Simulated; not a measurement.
# Y3Ge2F: what a guessed cell relaxes into, part 2 of 3

Where does this trial cell of Y3Ge2F go when cell and atoms are let free?

DFT PBE, scalar-relativistic, plane waves, PAW.

**3. Rough relaxation on the coarse mesh**

The input, input.yaml:

```yaml
crystal:
  lattice:
    - [5.82211953, 0.0, 0.0]
    - [-2.91105976, 5.04210342, 0.0]
    - [0.0, 0.0, 4.39214425]
  atoms:
    - { symbol: "Y", position: [0.5, 0.0, 0.5] }
    - { symbol: "Y", position: [0.0, 0.5, 0.5] }
    - { symbol: "Y", position: [0.5, 0.5, 0.5] }
    - { symbol: Ge, position: [0.33333333, 0.66666667, 0.0] }
    - { symbol: Ge, position: [0.66666667, 0.33333333, 0.0] }
    - { symbol: F, position: [0.0, 0.0, 0.0] }
basis:
  ecutwfc: 420
kpoints:
  mp_grid: { grid: [3, 3, 4] }
hamiltonian:
  xc: pbe
scf:
  occupations: { method: gaussian, width: 0.1 }
  lower_state_search: "off"
output:
  forces: true
  stress: true
  eigenvalues: true
relax:
  adjacent_minimum: "off"
  f_tol: 0.04
  max_steps: 70
  cell: { stress_tol: 0.4 }
```

Command:

```bash
dft run input.yaml --threads 1 --pin off --max-ram 2048MiB --backend cpu --events-out ev --progress --plain --runs-dir out
```

The program printed:

```text
Warning: RAYON_NUM_THREADS=1 ignored (pool sized by the plan → 1); use --threads N
Engine: dft, x86_64-unknown-linux-gnu
Pseudopotentials: kind: paw
Pseudopotential: Y, paw, valence charge 11, recommended cutoff 420 eV (normal), Y.paw
Pseudopotential: Ge, paw, valence charge 14, recommended cutoff 420 eV (normal), Ge.paw
Pseudopotential: F, paw, valence charge 7, recommended cutoff 420 eV (normal), F.paw
Functional definition: PBE
  parameter kappa = 0.804
  parameter beta = 0.06672455060314922
  exchange = pbe_x(kappa = kappa, mu = beta*pi^2/3)
  correlation = pbe_c(beta = beta)
Crystal: 6 atoms, lattice volume = 128.935 Å³
Basis set: ecut = 420 eV, 2523 PW (Γ), exchange–correlation on 80×80×60 points (8 copies of the dense FFT grid, shifted against one another)
Bands: 41, of which v1, the nominal top of the filled ones, is band 34 counted from 1 (33 counted from 0)
Symmetry: 24 space group operations
Space group: P6/mmm (ITA 191), of the structure as read, at distance tolerance 5.1e-5 Å
k-points: 9 of 36
Non-local potential: Y, projectors of the file, l = 0: 3, l = 1: 2, l = 2: 2, l = 3: 1
Non-local potential: Ge, projectors of the file, l = 0: 2, l = 1: 2, l = 2: 3, l = 3: 1
Non-local potential: F, projectors of the file, l = 0: 2, l = 1: 2, l = 2: 1
PAW form: soft (Blöchl's): semilocal exchange-correlation on the pseudo side does not see the compensation charge
PAW one-centre angular grid: Y, 590 points (default); XC on 64 Gauss nodes
PAW one-centre angular grid: Ge, 590 points (default); XC on 64 Gauss nodes
PAW one-centre angular grid: F, 110 points (default); XC on 64 Gauss nodes
Initial density: superposition of atomic densities (neutral atoms: chi_scale 0, normalization atom), corrected by the library's trained network
Initial wavefunctions: pseudopotential atomic-orbital guess
Functional: x = pbe(κ = 0.804, μ = 0.2195149727645171), c = pbe(β = 0.06672455060314922)
SCF iter   1: F=—  HF=-20940.466156 eV  |F-HF|=—  |Δ(HF+E_count)|=         —  Δρ=8.22e-3  dr2=1.21e-1  ethr=1.77e-3  ⟨swp⟩=5.8  Hψ=1420  notcnv=0
preconditioner: auto → LDOS  [metal: Δε(μ)=0.081 eV  Ē_g=17.499 eV  σ=0.100 eV  W_gap=0.42  n_scr=26 (ndim 8)  ℏωp=25.7 eV  f_vac=0.019  D(μ)=6.75/eV (n_scr^D=58)  β→1.0]
SCF iter   2: F=—  HF=-20940.442499 eV  |F-HF|=—  |Δ(HF+E_count)|=   2.37e-2  Δρ=2.86e-3  dr2=1.40e-2  ethr=1.79e-4  ⟨swp⟩=2.3  Hψ=579  notcnv=0  defer=3
SCF iter   3: F=—  HF=-20940.443753 eV  |F-HF|=—  |Δ(HF+E_count)|=   1.25e-3  Δρ=1.27e-3  dr2=3.09e-3  ethr=2.06e-5  ⟨swp⟩=2.4  Hψ=551  notcnv=0  defer=3
SCF iter   4: F=—  HF=-20940.443480 eV  |F-HF|=—  |Δ(HF+E_count)|=   2.73e-4  Δρ=5.44e-4  dr2=2.16e-4  ethr=4.54e-6  ⟨swp⟩=2.0  Hψ=640  notcnv=0  defer=3
SCF iter   5: F=—  HF=-20940.443296 eV  |F-HF|=—  |Δ(HF+E_count)|=   1.84e-4  Δρ=1.63e-4  dr2=4.79e-5  ethr=3.18e-7  ⟨swp⟩=2.0  Hψ=630  notcnv=0  defer=3
SCF iter   6: F=—  HF=-20940.443359 eV  |F-HF|=—  |Δ(HF+E_count)|=   6.30e-5  Δρ=4.61e-5  dr2=3.78e-6  ethr=7.04e-8  ⟨swp⟩=2.0  Hψ=637  notcnv=0  defer=3
SCF iter   7: F=—  HF=-20940.443361 eV  |F-HF|=—  |Δ(HF+E_count)|=   2.03e-6  Δρ=1.57e-5  dr2=2.16e-7  ethr=5.55e-9  ⟨swp⟩=2.0  Hψ=539  notcnv=0  defer=3
SCF iter   8: F=-20940.443361 eV  HF=-20940.443361 eV  |F-HF|=2.85e-9  |Δ(HF+E_count)|=   2.33e-7  Δρ=3.02e-6  dr2=1.48e-8  ethr=1.47e-10  ⟨swp⟩=8.9  Hψ=1507  notcnv=0
SCF 1 converged in 8 iterations: F = -20940.443361 eV  dr2 = 1.48e-8
relax step   1: F+E_penalty+E_count = -20940.44336105 eV  Δ(F+E_penalty+E_count) = +0.000e0 eV  max|allowed force component| = 6.322e-17 eV/Å  Δτ_max = 0.0000 Å  P = +19.551 GPa  Ω = 128.935 Å³  (8 SCF iters, dr2 threshold 1.00e-7 eV, accepted)
Crystal: 6 atoms, lattice volume = 145.520 Å³
Basis set: ecut = 420 eV, 2853 PW (Γ), exchange–correlation on 80×80×60 points (8 copies of the dense FFT grid, shifted against one another)
Initial density: handed on by an earlier stage of this run
Initial wavefunctions: those handed on with the density
SCF iter   1: F=—  HF=-20942.706931 eV  |F-HF|=—  |Δ(HF+E_count)|=         —  Δρ=3.13e-2  dr2=2.89e0  ethr=3.10e-3  ⟨swp⟩=7.7  Hψ=1326  notcnv=0
preconditioner: auto → LDOS  [metal: Δε(μ)=0.048 eV  Ē_g=17.491 eV  σ=0.100 eV  W_gap=0.26  n_scr=32 (ndim 8)  ℏωp=24.2 eV  f_vac=0.042  D(μ)=10.37/eV (n_scr^D=124)  β→1.0]
SCF iter   2: F=—  HF=-20941.827353 eV  |F-HF|=—  |Δ(HF+E_count)|=   8.80e-1  Δρ=1.42e-2  dr2=1.97e-1  ethr=3.10e-3  ⟨swp⟩=2.2  Hψ=605  notcnv=0  defer=10
SCF iter   3: F=—  HF=-20941.997994 eV  |F-HF|=—  |Δ(HF+E_count)|=   1.71e-1  Δρ=4.81e-3  dr2=3.37e-2  ethr=2.89e-4  ⟨swp⟩=2.0  Hψ=602  notcnv=0  defer=10
SCF iter   4: F=—  HF=-20942.011506 eV  |F-HF|=—  |Δ(HF+E_count)|=   1.35e-2  Δρ=2.26e-3  dr2=7.03e-3  ethr=4.96e-5  ⟨swp⟩=2.8  Hψ=639  notcnv=0  defer=10
SCF iter   5: F=—  HF=-20942.012730 eV  |F-HF|=—  |Δ(HF+E_count)|=   1.22e-3  Δρ=9.07e-4  dr2=1.47e-3  ethr=1.03e-5  ⟨swp⟩=2.0  Hψ=643  notcnv=0  defer=10
SCF iter   6: F=—  HF=-20942.012577 eV  |F-HF|=—  |Δ(HF+E_count)|=   1.53e-4  Δρ=5.77e-4  dr2=5.38e-4  ethr=2.17e-6  ⟨swp⟩=2.0  Hψ=639  notcnv=0  defer=10
SCF iter   7: F=—  HF=-20942.012724 eV  |F-HF|=—  |Δ(HF+E_count)|=   1.47e-4  Δρ=1.60e-4  dr2=6.81e-5  ethr=7.91e-7  ⟨swp⟩=2.4  Hψ=553  notcnv=0  defer=10
SCF iter   8: F=—  HF=-20942.012736 eV  |F-HF|=—  |Δ(HF+E_count)|=   1.18e-5  Δρ=5.48e-5  dr2=6.97e-6  ethr=1.00e-7  ⟨swp⟩=2.8  Hψ=651  notcnv=0  defer=10
SCF iter   9: F=-20942.012740 eV  HF=-20942.012740 eV  |F-HF|=1.00e-7  |Δ(HF+E_count)|=   3.86e-6  Δρ=1.35e-5  dr2=4.95e-7  ethr=8.82e-10  ⟨swp⟩=7.9  Hψ=1642  notcnv=0
SCF 2 converged in 9 iterations: F = -20942.012740 eV  dr2 = 4.95e-7
relax step   2: F+E_penalty+E_count = -20942.01273963 eV  Δ(F+E_penalty+E_count) = -1.569e0 eV  max|allowed force component| = 1.187e-16 eV/Å  Δτ_max = 0.0000 Å  P = +8.833 GPa  Ω = 145.520 Å³  energy of the carried Pulay correction = -1.022e-2 eV  (9 SCF iters, dr2 threshold 6.00e-7 eV, accepted)
Crystal: 6 atoms, lattice volume = 157.033 Å³
Basis set: ecut = 420 eV, 3075 PW (Γ), exchange–correlation on 80×80×60 points (8 copies of the dense FFT grid, shifted against one another)
iter 1 solved again at ethr=2.32e-3 eV; its pass at ethr=3.10e-3 eV (dr2=1.58e0 eV) is discarded
SCF iter   1: F=—  HF=-20943.430353 eV  |F-HF|=—  |Δ(HF+E_count)|=         —  Δρ=2.19e-2  dr2=1.58e0  ethr=2.32e-3  ⟨swp⟩=1.0  Hψ=2062  notcnv=0
preconditioner: auto → LDOS  [insulator: Δε(μ)=0.136 eV  Ē_g=17.429 eV  σ=0.100 eV  W_gap=0.51  n_scr=32 (ndim 8)  ℏωp=23.3 eV  f_vac=0.056  D(μ)=2.58/eV (n_scr^D=8)  ε∞_Penn≈2.8  β→1.0]
SCF iter   2: F=—  HF=-20943.477645 eV  |F-HF|=—  |Δ(HF+E_count)|=   4.73e-2  Δρ=5.86e-2  dr2=6.01e0  ethr=2.32e-3  ⟨swp⟩=3.0  Hψ=582  notcnv=0  recentre
SCF iter   3: F=—  HF=-20943.139506 eV  |F-HF|=—  |Δ(HF+E_count)|=   3.38e-1  Δρ=1.09e-2  dr2=4.19e-1  ethr=2.32e-3  ⟨swp⟩=2.4  Hψ=608  notcnv=0  defer=8
SCF iter   4: F=—  HF=-20943.052615 eV  |F-HF|=—  |Δ(HF+E_count)|=   8.69e-2  Δρ=1.79e-3  dr2=6.37e-3  ethr=6.16e-4  ⟨swp⟩=2.2  Hψ=560  notcnv=0  defer=10
SCF iter   5: F=—  HF=-20943.053186 eV  |F-HF|=—  |Δ(HF+E_count)|=   5.71e-4  Δρ=8.47e-4  dr2=1.36e-3  ethr=9.37e-6  ⟨swp⟩=2.0  Hψ=630  notcnv=0  defer=10
SCF iter   6: F=—  HF=-20943.053192 eV  |F-HF|=—  |Δ(HF+E_count)|=   6.21e-6  Δρ=4.81e-4  dr2=4.59e-4  ethr=2.00e-6  ⟨swp⟩=2.0  Hψ=632  notcnv=0  defer=10
SCF iter   7: F=—  HF=-20943.053147 eV  |F-HF|=—  |Δ(HF+E_count)|=   4.51e-5  Δρ=2.13e-4  dr2=9.45e-5  ethr=6.75e-7  ⟨swp⟩=2.0  Hψ=626  notcnv=0  defer=10
SCF iter   8: F=—  HF=-20943.053144 eV  |F-HF|=—  |Δ(HF+E_count)|=   3.36e-6  Δρ=6.55e-5  dr2=9.76e-6  ethr=1.39e-7  ⟨swp⟩=2.0  Hψ=427  notcnv=0  defer=10
SCF iter   9: F=-20943.053143 eV  HF=-20943.053143 eV  |F-HF|=9.46e-9  |Δ(HF+E_count)|=   9.59e-7  Δρ=7.06e-6  dr2=8.51e-8  ethr=8.82e-10  ⟨swp⟩=7.9  Hψ=1597  notcnv=0
SCF 3 converged in 9 iterations: F = -20943.053143 eV  dr2 = 8.51e-8
relax step   3: F+E_penalty+E_count = -20943.05314283 eV  Δ(F+E_penalty+E_count) = -1.040e0 eV  max|allowed force component| = 3.624e-17 eV/Å  Δτ_max = 0.0000 Å  P = +4.406 GPa  Ω = 157.033 Å³  energy of the carried Pulay correction = -1.703e-2 eV  (9 SCF iters, dr2 threshold 6.00e-7 eV, accepted)
[... from here on, the SCF cycles and remarks between the steps are left out ...]
relax step   4: F+E_penalty+E_count = -20943.99302015 eV  Δ(F+E_penalty+E_count) = -9.399e-1 eV  max|allowed force component| = 8.866e-18 eV/Å  Δτ_max = 0.0000 Å  P = +1.936 GPa  Ω = 164.575 Å³  energy of the carried Pulay correction = -2.162e-2 eV  (8 SCF iters, dr2 threshold 6.00e-7 eV, accepted)
relax step   5: F+E_penalty+E_count = -20944.53578944 eV  Δ(F+E_penalty+E_count) = -5.428e-1 eV  max|allowed force component| = 2.120e-17 eV/Å  Δτ_max = 0.0000 Å  P = +0.274 GPa  Ω = 169.011 Å³  energy of the carried Pulay correction = -2.458e-2 eV  (9 SCF iters, dr2 threshold 6.00e-7 eV, accepted)
relax step   6: F+E_penalty+E_count = -20944.64718221 eV  Δ(F+E_penalty+E_count) = -1.114e-1 eV  max|allowed force component| = 1.889e-17 eV/Å  Δτ_max = 0.0000 Å  P = -0.674 GPa  Ω = 170.392 Å³  energy of the carried Pulay correction = -2.589e-2 eV  (7 SCF iters, dr2 threshold 6.00e-7 eV, accepted)
relax step   7: F+E_penalty+E_count = -20944.66129093 eV  Δ(F+E_penalty+E_count) = -1.411e-2 eV  max|allowed force component| = 1.831e-17 eV/Å  Δτ_max = 0.0000 Å  P = -0.170 GPa  Ω = 169.582 Å³  energy of the carried Pulay correction = -2.532e-2 eV  (7 SCF iters, dr2 threshold 6.00e-7 eV, accepted)
relax step   8: F+E_penalty+E_count = -20944.66227215 eV  Δ(F+E_penalty+E_count) = -9.812e-4 eV  max|allowed force component| = 5.397e-18 eV/Å  Δτ_max = 0.0000 Å  P = -0.052 GPa  Ω = 169.299 Å³  energy of the carried Pulay correction = -2.521e-2 eV  (5 SCF iters, dr2 threshold 5.63e-7 eV, accepted)
relax step   9: F+E_penalty+E_count = -20945.23129316 eV  Δ(F+E_penalty+E_count) = -5.690e-1 eV  max|allowed force component| = 1.079e-17 eV/Å  Δτ_max = 0.0000 Å  P = +3.722 GPa  Ω = 169.299 Å³  stress off target by 5.25e0 GPa  SCF on the basis re-selected at this cell (its energy is not comparable with the rows above)  (9 SCF iters)
relax step  10: F+E_penalty+E_count = -20945.44891187 eV  Δ(F+E_penalty+E_count) = -2.176e-1 eV  max|allowed force component| = 1.927e-18 eV/Å  Δτ_max = 0.0000 Å  P = +1.657 GPa  Ω = 177.036 Å³  energy of the carried Pulay correction = -4.744e-3 eV  (7 SCF iters, dr2 threshold 6.00e-7 eV, accepted)
relax step  11: F+E_penalty+E_count = -20945.50841480 eV  Δ(F+E_penalty+E_count) = -5.950e-2 eV  max|allowed force component| = 8.866e-18 eV/Å  Δτ_max = 0.0000 Å  P = +0.223 GPa  Ω = 183.558 Å³  energy of the carried Pulay correction = -1.049e-2 eV  (9 SCF iters, dr2 threshold 6.00e-7 eV, accepted)
Basis set: ecut = 420 eV, 3565 PW (Γ), exchange–correlation on 100×100×54 points (8 copies of the dense FFT grid, shifted against one another)
iter 1 solved again at ethr=1.48e-6 eV; its pass at ethr=3.10e-3 eV (dr2=1.01e-3 eV) is discarded
SCF iter   1: F=—  HF=-20945.453174 eV  |F-HF|=—  |Δ(HF+E_count)|=         —  Δρ=1.46e-3  dr2=1.03e-3  ethr=1.48e-6  ⟨swp⟩=3.0  Hψ=2184  notcnv=0
preconditioner: auto → Resta (q_TF=auto, 2.312 Å⁻¹)  ε∞=10.6  [insulator: Δε(μ)=0.173 eV  Ē_g=4.158 eV  σ=0.100 eV  W_gap=0.78  n_scr=32 (ndim 8)  ℏωp=12.9 eV  f_vac=0.132  D(μ)=0.69/eV (n_scr^D=0)  ε∞_Penn≈10.6]
SCF iter   2: F=—  HF=-20945.504658 eV  |F-HF|=—  |Δ(HF+E_count)|=   5.15e-2  Δρ=1.03e-3  dr2=1.17e-3  ethr=1.48e-6  ⟨swp⟩=2.7  Hψ=487  notcnv=0
SCF iter   3: F=—  HF=-20945.508345 eV  |F-HF|=—  |Δ(HF+E_count)|=   3.69e-3  Δρ=5.78e-4  dr2=8.65e-5  ethr=1.48e-6  ⟨swp⟩=2.0  Hψ=469  notcnv=0
SCF iter   4: F=—  HF=-20945.523684 eV  |F-HF|=—  |Δ(HF+E_count)|=   1.53e-2  Δρ=9.59e-5  dr2=6.14e-6  ethr=1.27e-7  ⟨swp⟩=2.1  Hψ=485  notcnv=0
SCF iter   5: F=—  HF=-20945.524046 eV  |F-HF|=—  |Δ(HF+E_count)|=   3.61e-4  Δρ=2.43e-5  dr2=2.10e-6  ethr=9.03e-9  ⟨swp⟩=2.0  Hψ=574  notcnv=0
SCF iter   6: F=—  HF=-20945.524047 eV  |F-HF|=—  |Δ(HF+E_count)|=   8.12e-7  Δρ=2.22e-5  dr2=1.31e-6  ethr=3.09e-9  ⟨swp⟩=2.2  Hψ=636  notcnv=0
SCF iter   7: F=—  HF=-20945.524047 eV  |F-HF|=—  |Δ(HF+E_count)|=   7.38e-7  Δρ=1.02e-5  dr2=2.68e-7  ethr=1.93e-9  ⟨swp⟩=2.0  Hψ=423  notcnv=0
SCF iter   8: F=—  HF=-20945.524047 eV  |F-HF|=—  |Δ(HF+E_count)|=   1.69e-8  Δρ=2.31e-6  dr2=1.75e-8  ethr=3.94e-10  ⟨swp⟩=2.0  Hψ=478  notcnv=0
SCF iter   9: F=—  HF=-20945.524047 eV  |F-HF|=—  |Δ(HF+E_count)|=   2.38e-9  Δρ=1.59e-6  dr2=5.78e-9  ethr=5.65e-12  ⟨swp⟩=5.1  Hψ=1401  notcnv=0
SCF iter  10: F=-20945.524047 eV  HF=-20945.524047 eV  |F-HF|=6.55e-11  |Δ(HF+E_count)|=  3.71e-10  Δρ=8.47e-8  dr2=2.11e-11  ethr=5.65e-12  ⟨swp⟩=4.2  Hψ=1121  notcnv=0
SCF 12 converged in 10 iterations: F = -20945.524047 eV  dr2 = 2.11e-11
relax step  12: F+E_penalty+E_count = -20945.52404731 eV  Δ(F+E_penalty+E_count) = -1.563e-2 eV  max|allowed force component| = 1.214e-17 eV/Å  Δτ_max = 0.0000 Å  P = +0.278 GPa  Ω = 183.558 Å³  stress off target by 3.29e-1 GPa  SCF on the basis re-selected at this cell (its energy is not comparable with the rows above)  (10 SCF iters)
basis re-selected at this cell: Δ(F+E_penalty+E_count) = -1.563e-2 eV, ΔP = +0.056 GPa vs the last step (what re-selecting the basis moved, of the pressure what is left beyond the Pulay correction that the steps carried, after the strain that the cell walked since its last selection, with what the two solves' SCF thresholds leave and, on support functions, any second-order correction that the steps lacked; it is no measure of the basis error at this ecutwfc). The dense FFT grid was sized anew with the basis: this SCF ran on 50×50×27 points, the steps before it on 48×48×27, so part of this shift can come from that change (see relax.cell in the input reference). This SCF's stress stands 3.29e-1 GPa from its target on what of the cell is left free (relax.cell.stress_tol is 4.00e-1 GPa) and its largest allowed force component is 1.21e-17 eV/Å (relax.f_tol is 4.00e-2 eV/Å): within both
SCF converged after 10 iterations
Free energy (F): -20945.524047 eV
Harris-Foulkes:  -20945.524047 eV  (|F-HF|=6.55e-11)
Internal energy: -20945.520164 eV  (E = F + TS)
E sigma→0 (E₀):  -20945.522106 eV
Entropy (-TS):   -0.003883 eV (-0.647 meV/atom)
Fermi energy:    6.271816 eV
--- Per-component energies (eV) ---
  E_band       = -814.640065
  E_kinetic    = 1342.281559
  E_local      = -8949.763436  (includes V_loc(G=0)·N_el)
  E_nonlocal   = 1058.333752
  E_hartree    = 3706.356619
  E_xc         = -751.541683
  E_vxc        = -829.228960  (∫ρ·V_xc dr)
  E_paw        = -12714.297822  (= ΣΔE_a)
  E_vpaw       = -848.978862  (= ΣTr[D̂ρ^β])
  E_aug_tail   = 0.002719  (compensation charges beyond the density's cutoff)
  E_ewald      = -4636.891872
  E_smearing   = -0.003883  (= −TS)
  E_closure    = 0.000000  (closes the sum)
  Σ components = -20945.524047   (vs F -20945.524047, Δ=0.00e0)
--- Forces (eV/Å), atoms counted from 1 ---
  atom   1  Y      0.00000000     0.00000000     0.00000000
  atom   2  Y     -0.00000000     0.00000000     0.00000000
  atom   3  Y     -0.00000000     0.00000000     0.00000000
  atom   4  Ge     0.00000000    -0.00000000     0.00000000
  atom   5  Ge    -0.00000000     0.00000000    -0.00000000
  atom   6  F      0.00000000    -0.00000000     0.00000000
  max |Σ_I F_I| component: 3.47e-18 eV/Å
--- Stress (GPa, compression-positive) ---
        0.328655      -0.000000       0.000000
       -0.000000       0.328655       0.000000
        0.000000       0.000000       0.177631
  P = ⅓ Tr σ = 0.2783 GPa (2.783 kbar)
--- Band table (eV; the first three rows and the last of 9) ---
  k-point 0: bands = ["-36.9019", "-36.8813", "-36.8813", "-17.1739", "-17.1739", "-17.1533", "-17.1362", "-17.1362", "-17.0539", "-17.0330", "-17.0330", "-17.0276", "-17.0276", "-17.0232", "-16.9987", "-16.9987", "-16.8559", "-16.7116", "-16.6409", "-16.6409", "-16.5638", "-16.5638", "-13.5878", "-2.5207", "-0.9950", "3.2669", "3.2669", "4.5115", "4.5115", "5.0315", "5.0791", "5.6877", "6.1860", "6.1860", "6.3356", "6.5130", "6.5130", "7.9551", "8.4756", "8.4756", "8.8683"]
  k-point 1: bands = ["-36.8965", "-36.8763", "-36.8763", "-17.1972", "-17.1972", "-17.1264", "-17.1264", "-17.0976", "-17.0933", "-17.0933", "-17.0472", "-17.0178", "-17.0087", "-17.0087", "-16.9824", "-16.9824", "-16.8826", "-16.8130", "-16.6546", "-16.6546", "-16.5796", "-16.5796", "-13.5798", "-1.8529", "-1.2409", "4.0494", "4.1678", "4.1678", "4.4418", "4.4418", "4.7523", "4.9705", "5.3635", "5.3635", "6.7320", "6.8496", "6.8496", "8.3875", "8.3875", "8.4475", "9.0039"]
  k-point 2: bands = ["-36.8911", "-36.8714", "-36.8714", "-17.2399", "-17.2399", "-17.1042", "-17.1042", "-17.0678", "-17.0678", "-17.0406", "-17.0333", "-17.0333", "-17.0144", "-17.0091", "-16.9983", "-16.9983", "-16.9418", "-16.9097", "-16.7412", "-16.7412", "-16.5236", "-16.5236", "-13.5718", "-1.4782", "-0.7935", "2.1476", "4.2162", "4.2162", "4.5262", "4.9039", "5.0266", "5.0266", "5.8680", "5.8680", "6.3905", "6.3905", "7.3549", "7.7528", "7.7528", "8.4309", "9.1844"]
  k-point 8: bands = ["-36.8813", "-36.8813", "-36.8714", "-17.1766", "-17.1730", "-17.1730", "-17.1597", "-17.1045", "-17.0709", "-17.0709", "-17.0536", "-17.0536", "-17.0093", "-17.0093", "-17.0042", "-16.9976", "-16.8084", "-16.8084", "-16.7416", "-16.6996", "-16.6996", "-16.5252", "-13.5719", "-1.1544", "-1.1544", "3.2499", "3.2499", "4.5576", "4.5827", "4.5827", "4.8519", "5.0732", "5.2987", "5.2987", "7.0011", "7.4294", "7.4294", "8.1215", "8.1215", "8.2661", "8.2843"]
--- Relaxed structure (10 steps of the walk, 10 accepted, 2 SCFs on fresh bases) ---
  F+E_penalty+E_count = -20945.52404731 eV   max|allowed force component| = 1.214e-17 eV/Å   (the final SCF, on the basis selected at the relaxed cell)
  cell:  # Å, volume = 183.5575 Å³
    - [7.462821354836693, -3.700252045571412e-9, 0.0]
    - [-3.7314106742138344, 6.462992879043705, 0.0]
    - [0.0, 0.0, 3.805707622006048]
  atoms:
    - { symbol: Y, position: [0.5000000000000001, 5.169878828456423e-26, 0.5000000000000001] }
    - { symbol: Y, position: [-2.7755575615628914e-17, 0.5, 0.5000000000000001] }
    - { symbol: Y, position: [0.5, 0.49999999999999994, 0.5000000000000001] }
    - { symbol: Ge, position: [0.3333333333333333, 0.6666666666666666, 0.0] }
    - { symbol: Ge, position: [0.6666666666666666, 0.33333333333333326, 0.0] }
    - { symbol: F, position: [-7.768791383622251e-36, -3.6671728800425847e-35, 0.0] }
```

It took 1.8 min on 1 thread of AMD EPYC, shared host; peak memory 0.49 GiB.

The steps of the relaxation:

| step | E - E(step 1) (eV/cell) | largest force component (eV/Å) | pressure (GPa) | volume (Å³) |
| --- | --- | --- | --- | --- |
| 1 | 0.0000 | 0.0000 | 19.55 | 128.93 |
| 2 | -1.5694 | 0.0000 | 8.83 | 145.52 |
| 3 | -2.6098 | 0.0000 | 4.41 | 157.03 |
| 4 | -3.5497 | 0.0000 | 1.94 | 164.57 |
| 5 | -4.0924 | 0.0000 | 0.27 | 169.01 |
| 6 | -4.2038 | 0.0000 | -0.67 | 170.39 |
| 7 | -4.2179 | 0.0000 | -0.17 | 169.58 |
| 8 | -4.2189 | 0.0000 | -0.05 | 169.30 |
| 9 | -4.7879 | 0.0000 | 3.72 | 169.30 |
| 10 | -5.0056 | 0.0000 | 1.66 | 177.04 |
| 11 | -5.0651 | 0.0000 | 0.22 | 183.56 |
| 12 | -5.0807 | 0.0000 | 0.28 | 183.56 |

Step 1 is the start. Steps 9, 12 each repeat the geometry before them on a plane-wave basis chosen anew, so the energy can jump there without any move.

|  | before | after | change |
| --- | --- | --- | --- |
| a (Å) | 5.822 | 7.463 | +28.2 % |
| b (Å) | 5.822 | 7.463 | +28.2 % |
| c (Å) | 4.392 | 3.806 | -13.4 % |
| volume (Å³/atom) | 21.49 | 30.59 | +42.4 % |
| shortest distance (Å) | 2.765 | 2.874 | +3.9 % |
| space group (0.01 Å) | P6/mmm | P6/mmm | same |

Forces and stress were held to the start's 24 operations: a distortion of lower symmetry was not tested.

(Continued in part 3 of 3.)
